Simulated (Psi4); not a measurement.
# [CuH2]− (SMILES [H][Cu-][H]): MP2/cc-pVQZ (density fitting, density fitting for correlation, C-PCM carbon tetrachloride)

What is the energy change on altering one bond length of [CuH2]− at MP2/cc-pVQZ (density fitting, density fitting for correlation, C-PCM carbon tetrachloride)? 

The results are computed with Psi4 1.11.

3 further runs of the same task are left out: 1 that didn't finish, 2 set aside as unsound or not needed.

**1. The molecule**

[CuH2]−: 3 atoms, total charge -1, spin state singlet. SMILES: `[H][Cu-][H]`. The shape comes from GFN2-xTB, which is rough for such elements, and wasn't checked as a minimum.

Bond lengths: Cu1–H2 1.553 Å, Cu1–H3 1.553 Å. Angles: H2–Cu1–H3 180.0°.

**2. A single-point energy at MP2/cc-pVQZ (density fitting, density fitting for correlation, C-PCM carbon tetrachloride)**

cuh2.dat

```
memory 1600 mb

molecule system {
  -1 1
  Cu     0.000160     0.000090     0.000010
  H     -0.017570    -0.021680     1.552660
  H      0.017410     0.021590    -1.552670
  symmetry c1
}

set globals {
  basis       cc-pVQZ
  reference   rhf
  scf_type    disk_df
  freeze_core true
  mp2_type    df
  pcm         true
}

pcm = {
  Units = Angstrom
  Medium {
    SolverType = CPCM
    Solvent = CCl4
  }
  Cavity {
    Type = GePol
    RadiiSet = UFF
    Scaling = False
    Area = 0.5
    Mode = Implicit
  }
}

E = energy('mp2')
print_variables()
```

Run with:

```bash
$ psi4 -i cuh2.dat -o cuh2.out -n 1
```

cuh2.out:

```text
[...]
  Running in c1 symmetry.
[...]
  Nuclear repulsion =   19.934691780152878
[...]
  Multiplicity = 1
[...]
  Nalpha       = 16
  Nbeta        = 16
[...]
    Number of basis functions: 164
[...]
   @DF-RHF iter   1: -1637.31705353069788   -6.73632e-01   2.61189e-02 DIIS/ADIIS
[...]
   @DF-RHF iter  13: -1640.15296766355164   -1.06866e-11   2.27663e-09 DIIS
[...]
    Orbital Energies [Eh]
    ---------------------
    Doubly Occupied:
       1A   -328.675956     2A    -40.711860     3A    -35.509686
       4A    -35.509686     5A    -35.509172     6A     -4.896755
       7A     -3.208902     8A     -3.204898     9A     -3.204898
      10A     -0.395256    11A     -0.371441    12A     -0.371441
      13A     -0.371091    14A     -0.371086    15A     -0.245460
      16A     -0.241175
[...]
  @DF-RHF Final Energy: -1640.15296766355164
   => Energetics <=
    Nuclear Repulsion Energy =             19.9346917801528782
    One-Electron Energy =               -2338.0899598063947451
    Two-Electron Energy =                 678.0604675632023373
    PCM Polarization Energy =              -0.0581672005119137
    Total Energy =                      -1640.1529676635516353
[...]
 Multipole Moments:
 ------------------------------------------------------------------------------------
     Multipole            Electronic (a.u.)      Nuclear  (a.u.)        Total (a.u.)
 ------------------------------------------------------------------------------------
 L = 1.  Multiply by 2.5417464519 to convert [e a0] to [Debye]
 Dipole X            :         -0.0011740            0.0005401           -0.0006339
 Dipole Y            :          0.0000663           -0.0000294            0.0000368
 Dipole Z            :          0.0000000           -0.0000000            0.0000000
 Magnitude           :                                                    0.0006350
[...]
```

Run time: 54 s. Hardware: 1 thread of Intel Xeon Platinum 8488C (Sapphire Rapids), shared host; peak memory 1.5 GiB.

**3. The distorted shape**

cuh2.in

```
memory 1.6 GB

molecule {
  -1 1
  Cu     0.007252     0.008798    -0.621085
  H     -0.017570    -0.021680     1.552660
  H      0.024502     0.030298    -2.173765
  symmetry c1
}

set {
  reference rhf
  scf_type disk_df
  freeze_core true
  mp2_type df
  pcm true
}

pcm = {
  Units = Angstrom
  Medium {
    SolverType = CPCM
    Solvent = CCl4
  }
  Cavity {
    Type = GePol
    RadiiSet = UFF
    Scaling = False
    Area = 0.5
    Mode = Implicit
  }
}

energy_value, wavefunction = energy("mp2/cc-pVQZ", return_wfn=True)
```

Run with:

```bash
$ psi4 -n 1 cuh2.in cuh2.out
```

cuh2.out:

```text
[...]
  Running in c1 symmetry.
[...]
  Nuclear repulsion =   17.082688229079427
[...]
  Multiplicity = 1
[...]
  Nalpha       = 16
  Nbeta        = 16
[...]
    Number of basis functions: 164
[...]
   @DF-RHF iter   1: -1637.16568119619319   -7.35385e-01   2.62584e-02 ADIIS/DIIS
[...]
   @DF-RHF iter  14: -1640.13935380261705   -1.56888e-11   3.00313e-09 DIIS
[...]
    Orbital Energies [Eh]
    ---------------------
    Doubly Occupied:
       1A   -328.686980     2A    -40.717717     3A    -35.516880
       4A    -35.516880     5A    -35.514805     6A     -4.905761
       7A     -3.217983     8A     -3.216592     9A     -3.216592
      10A     -0.392384    11A     -0.383828    12A     -0.383826
      13A     -0.382093    14A     -0.382093    15A     -0.256156
      16A     -0.230787
[...]
  @DF-RHF Final Energy: -1640.13935380261705
   => Energetics <=
    Nuclear Repulsion Energy =             17.0826882290794266
    One-Electron Energy =               -2331.7412034044441498
    Two-Electron Energy =                 674.5780669878201934
    PCM Polarization Energy =              -0.0589056150725287
    Total Energy =                      -1640.1393538026170518
[...]
 Multipole Moments:
 ------------------------------------------------------------------------------------
     Multipole            Electronic (a.u.)      Nuclear  (a.u.)        Total (a.u.)
 ------------------------------------------------------------------------------------
 L = 1.  Multiply by 2.5417464519 to convert [e a0] to [Debye]
 Dipole X            :         -0.0290925            0.0107886           -0.0183040
 Dipole Y            :         -1.6582640            0.6090632           -1.0492008
 Dipole Z            :         -0.0000000           -0.0000000           -0.0000000
 Magnitude           :                                                    1.0493604
[...]
```

It took 62 s on 1 thread of Intel Xeon Platinum 8488C (Sapphire Rapids), shared host; peak memory 1.5 GiB.

**4. Results**

At MP2/cc-pVQZ (density fitting, density fitting for correlation, C-PCM carbon tetrachloride), 9 core orbitals frozen:

```
                                                              quantity           value
                                             first shape: total energy  -1640.80130 Eh
                      first shape: HOMO energy (Hartree–Fock orbitals)        -6.56 eV
                      first shape: LUMO energy (Hartree–Fock orbitals)         3.81 eV
    first shape: HOMO–LUMO gap (to an unbound level, set by the basis)        10.37 eV
              first shape: correlation energy (9 core orbitals frozen)      -648.3 mEh
                               first shape: solvent term in the energy   -152.7 kJ/mol
                                         distorted shape: total energy  -1640.76438 Eh
                  distorted shape: HOMO energy (Hartree–Fock orbitals)        -6.28 eV
                  distorted shape: LUMO energy (Hartree–Fock orbitals)         3.72 eV
distorted shape: HOMO–LUMO gap (to an unbound level, set by the basis)        10.00 eV
          distorted shape: correlation energy (9 core orbitals frozen)      -625.0 mEh
                           distorted shape: solvent term in the energy   -154.7 kJ/mol
    energy change with the Cu1–H2 bond stretched from 1.553 to 2.174 Å        1.005 eV
```

In words: With the Cu1–H2 bond stretched from 1.553 to 2.174 Å the energy rises by 1.00 eV (97 kJ/mol). The first shape isn't relaxed at this level, so the change isn't measured from a minimum.
